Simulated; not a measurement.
**doublet [InH3]+: levels of theory compared**

We compute a comparison of 3 runs (U-wB97M-V/STO-3G, U-wB97X/STO-3G, UBCCD(T)/STO-3G) of doublet [InH3]+. 

Program for the calculation: unnamed code.

27 further runs of the same task are left out: 1 that didn't finish, 26 set aside as unsound or not needed.

### 1 The structure to begin with

The species is [InH3]+ (4 atoms), meant as a doublet with charge +1. SMILES of the parent species: `[H][In]([H])[H]`. Geometry: a GFN2-xTB relaxation, a rough one for these elements and not checked as a minimum. That shape belongs to the parent species and isn't relaxed for this state.

Bond lengths: In1–H2 1.719 Å, In1–H3 1.719 Å, In1–H4 1.718 Å. Angles: H2–In1–H3 120.0°, H2–In1–H4 120.1°, H3–In1–H4 119.9°.

### 2 A single-point energy at U-wB97M-V/STO-3G (run 1)

The input, job.yaml:

```yaml
crystal:
  periodic: [false, false, false]
  atoms:
    - {symbol: In, position_ang: [0.000640, -0.000740, -0.000540]}
    - {symbol: H, position_ang: [1.718930, -0.027790, 0.013510]}
    - {symbol: H, position_ang: [-0.834510, 1.501400, -0.017780]}
    - {symbol: H, position_ang: [-0.885060, -1.472880, 0.004810]}
basis:
  gaussian:
    orbitals: STO-3G
total_charge: 1
magnetization:
  spin_polarized: true
  initial_magnetization: 1
hamiltonian:
  xc: {name: wB97M-V}
accuracy: high
```

Started as:

```sh
$ dft run job.yaml --threads 1 --pin off --max-ram 2610MiB --events-out events.jsonl --progress --plain --runs-dir runs
```

The log of the run:

```text
Warning: RAYON_NUM_THREADS=1 ignored (pool sized by the plan → 1); use --threads N
Functional definition: wB97M-V
  name "wB97M-V"
  parameter omega = 0.3/bohr
  parameter cx = 0.15
  parameter cx01 = 1.007
  parameter cx10 = 0.259
  parameter css00 = 0.443
  parameter css04 = -1.437
  parameter css10 = -4.535
  parameter css20 = -3.390
  parameter css43 = 4.278
  parameter cos00 = 1.000
  parameter cos10 = 1.358
  parameter cos20 = 2.924
  parameter cos21 = -8.812
  parameter cos60 = -1.390
  parameter cos61 = 9.142
  parameter b = 6.0
  parameter c = 0.01
  gx(w, u) = 1 - cx + cx01*u + cx10*w
  gss(w, u) = css00 + css04*u^4 + css10*w + css20*w^2 + css43*w^4*u^3
  gos(w, u) = cos00 + cos10*w + (cos20 + cos21*u)*w^2 + (cos60 + cos61*u)*w^6
  exchange = spin_sum(e_x_unif_sr(omega)*gx(b97_w, b97_u_x)) + cx*exact_x_sr(omega) + exact_x_lr(omega)
  correlation = spin_sum(e_c_pw_mod_same_spin*gss(b97_w, b97_u_same))
      + integral(e_c_pw_mod_opposite_spin*gos(b97_w_opposite, b97_u_opposite)) + vv10(b, c)
523 factors; integrals over basis functions are off by at most 4.0e-9 eV
112 factors; integrals over basis functions are off by at most 7.0e-10 eV
mean field evaluation 1: about -154734.5967 eV, gradient 7.6e0 eV
mean field evaluation 2: about -154735.1648 eV, gradient 1.5e0 eV
mean field evaluation 4: about -154735.1971 eV, gradient 9.8e-2 eV
mean field evaluation 8: about -154735.1586 eV, gradient 2.6e-2 eV
mean field evaluation 16: about -154735.1610 eV, gradient 1.1e-1 eV
mean field evaluation 32: about -154735.1543 eV, gradient 1.0e-1 eV
mean field -154735.16352370 eV, -5686.4123762352 hartree, gradient 2.4e-8 eV, S^2 0.757823; 2 other end points of the search recorded, 0 dependent functions left out
reference -154735.16352609 eV, -5686.4123763231 hartree; 26, 25 occupied and 4, 5 virtual orbitals, 523 factors
Total energy: -154735.16352609 eV, -5686.4123763231 hartree
```

Run time: 50 s. Hardware: 1 thread of AMD EPYC 9R45 (Zen 5), shared host; peak memory 0.5 GiB.

### 3 The energy at U-wB97X/STO-3G (run 2)

The input, job.yaml:

```yaml
crystal:
  periodic: [false, false, false]
  atoms:
    - symbol: In
      position_ang: [0.000640, -0.000740, -0.000540]
    - symbol: H
      position_ang: [1.718930, -0.027790, 0.013510]
    - symbol: H
      position_ang: [-0.834510, 1.501400, -0.017780]
    - symbol: H
      position_ang: [-0.885060, -1.472880, 0.004810]
basis:
  gaussian: {orbitals: STO-3G}
magnetization: {spin_polarized: true, initial_magnetization: 1}
hamiltonian: {xc: {name: wB97X}}
total_charge: 1
accuracy: high
```

Started as:

```sh
$ dft run job.yaml --threads 1 --pin off --max-ram 2610MiB --events-out events.jsonl --progress --plain --runs-dir runs
```

The log of the run:

```text
Warning: RAYON_NUM_THREADS=1 ignored (pool sized by the plan → 1); use --threads N
Functional definition: wB97X
  name "wB97X"
[... 1 set-up line as earlier in the session ...]
  parameter cx = 0.157706
  parameter cx1 = 0.726479
  parameter cx2 = 1.04760
  parameter cx3 = -5.70635
  parameter cx4 = 13.2794
  parameter css1 = -4.33879
  parameter css2 = 18.2308
  parameter css3 = -31.7430
  parameter css4 = 17.2901
  parameter cos1 = 2.37031
  parameter cos2 = -11.3995
  parameter cos3 = 6.58405
  parameter cos4 = -3.78132
  exchange = spin_sum(e_x_unif_sr(omega)*poly(b97_u_x, 1 - cx, cx1, cx2, cx3, cx4)) + cx*exact_x_sr(omega)
      + exact_x_lr(omega)
  correlation = spin_sum(e_c_pw_same_spin*poly(b97_u_same, 1, css1, css2, css3, css4))
      + integral(e_c_pw_opposite_spin*poly(b97_u_opposite, 1, cos1, cos2, cos3, cos4))
523 factors; integrals over basis functions are off by at most 4.0e-9 eV
112 factors; integrals over basis functions are off by at most 7.0e-10 eV
mean field evaluation 1: about -154735.9067 eV, gradient 8.0e0 eV
mean field evaluation 2: about -154736.5412 eV, gradient 1.6e0 eV
mean field evaluation 4: about -154736.5769 eV, gradient 1.3e-1 eV
mean field evaluation 8: about -154736.5090 eV, gradient 3.4e-2 eV
mean field evaluation 16: about -154736.5105 eV, gradient 1.4e-1 eV
mean field evaluation 32: about -154736.5093 eV, gradient 2.6e-1 eV
mean field -154736.51483169 eV, -5686.4620358877 hartree, gradient 8.1e-9 eV, S^2 0.759340; 2 other end points of the search recorded, 0 dependent functions left out
reference -154736.51483017 eV, -5686.4620358319 hartree; 26, 25 occupied and 4, 5 virtual orbitals, 523 factors
Total energy: -154736.51483017 eV, -5686.4620358319 hartree
```

Wall time 28 s (1 thread of AMD EPYC 9R45 (Zen 5), shared host); peak memory 0.4 GiB.

### 4 A single-point energy at UBCCD(T)/STO-3G (run 3)

The input, molecule.yaml:

```yaml
crystal:
  periodic: [false, false, false]
  atoms:
    - {symbol: In, position_ang: [0.000640, -0.000740, -0.000540]}
    - {symbol: H, position_ang: [1.718930, -0.027790, 0.013510]}
    - {symbol: H, position_ang: [-0.834510, 1.501400, -0.017780]}
    - {symbol: H, position_ang: [-0.885060, -1.472880, 0.004810]}
basis:
  gaussian:
    orbitals: STO-3G
magnetization:
  spin_polarized: true
  initial_magnetization: 1
total_charge: 1
scf:
  omitted_lower_state_checks: [cluster_reference, increment]
correlation:
  method: bccd_t
  frozen_orbitals: {H: 0, In: 18}
accuracy: high
```

Started as:

```sh
$ dft run molecule.yaml --threads 1 --pin off --max-ram 2610MiB --events-out events.jsonl --progress --plain --runs-dir runs
```

The log of the run:

```text
Warning: RAYON_NUM_THREADS=1 ignored (pool sized by the plan → 1); use --threads N
[... 14 lines left out ...]
18 core orbitals not correlated: weight in the atoms' cores, before any rotation towards them, 1.000 or more for the frozen orbitals, at most 0.000 for the correlated occupied ones
[... 95 lines left out ...]
Total energy: -154678.89750393 eV, -5684.3446381469 hartree
Checks for a lower state left out: cluster_reference, increment
```

It took 0.68 s on 1 thread of AMD EPYC 9R45 (Zen 5), shared host.

### 5 All runs side by side

```tsv
run	level	frozen core orbitals	energy (Eh)	⟨S²⟩	wall time
1	U-wB97M-V/STO-3G	–	-5686.412376	0.758	50 s
2	U-wB97X/STO-3G	–	-5686.462036	0.759	28 s
3	UBCCD(T)/STO-3G	18	-5684.344638	0.837	0.68 s
```

### 6 Results

```
                                           quantity           value
                                run 3: total energy  -5684.34464 Eh
run 3: correlation energy (18 core orbitals frozen)       -53.9 mEh
                              run 3: (T) correction       -0.91 mEh
           run 3: ⟨S²⟩ of the reference determinant           0.837
```

Totals of different functionals can't be ranked against each other. In runs 1, 2, 3 the basis is minimal, so the values are rough. In runs 1, 2, 3 relativity is left out where basis or elements ask for it. All runs together took 79 s, the longest 50 s.
